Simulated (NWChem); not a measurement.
Molecule: tert-butanol (C$_{4}$H$_{10}$O); SMILES CC(C)(C)O

```xyz
15

C      0.4119     0.7456    -1.2577
C     -0.0183    -0.0090     0.0000
C      0.4119     0.7456     1.2577
C      0.5471    -1.4225     0.0000
O     -1.4289    -0.1711     0.0000
H      1.5068     0.8401    -1.3228
H      0.0511     0.2205    -2.1547
H     -0.0110     1.7643    -1.2649
H      0.0511     0.2205     2.1547
H      1.5068     0.8401     1.3228
H     -0.0110     1.7643     1.2649
H      1.6469    -1.4114     0.0000
H      0.1991    -1.9677    -0.8898
H      0.1991    -1.9677     0.8898
H     -1.8236     0.7079     0.0000
```
Atoms are numbered in this order, from 1.

Program: NWChem. Medium grid unless said otherwise, to which SCAN and Minnesota functionals are sensitive. The geometry was optimised at PBE0/def2-SVP. Total energies of different functionals are on different scales.

```
level                                             energy (Ha)  highest occupied level (eV)  orbital gap (eV)  dipole (D)
------------------------------------------------  -----------  ---------------------------  ----------------  ----------
B3LYP/def2-SVP                                      -233.5036                        -7.24              8.29        1.45
PBE/def2-SVP                                        -233.1890                        -5.79              6.32        1.37
B97-D/def2-SVP                                      -233.3511                        -5.85              6.54        1.39
LC-BLYP (range parameter 0.33 per bohr)/def2-SVP    -232.8711                   (withheld)        (withheld)        1.48
LRC-wPBEh/def2-SVP                                  -233.2734                        -9.40             12.50        1.50
M06-L/def2-SVP                                      -233.4675                        -6.20              7.60        1.47
CAM-B3LYP/def2-SVP                                  -233.3763                        -8.98             11.23        1.50
PW91/def2-SVP                                       -233.3943                        -5.85              6.27        1.37
```

Q: What belongs in the gaps?

A: 
- LC-BLYP (range parameter 0.33 per bohr)/def2-SVP, highest occupied level (eV): -9.76
- LC-BLYP (range parameter 0.33 per bohr)/def2-SVP, orbital gap (eV): 12.80
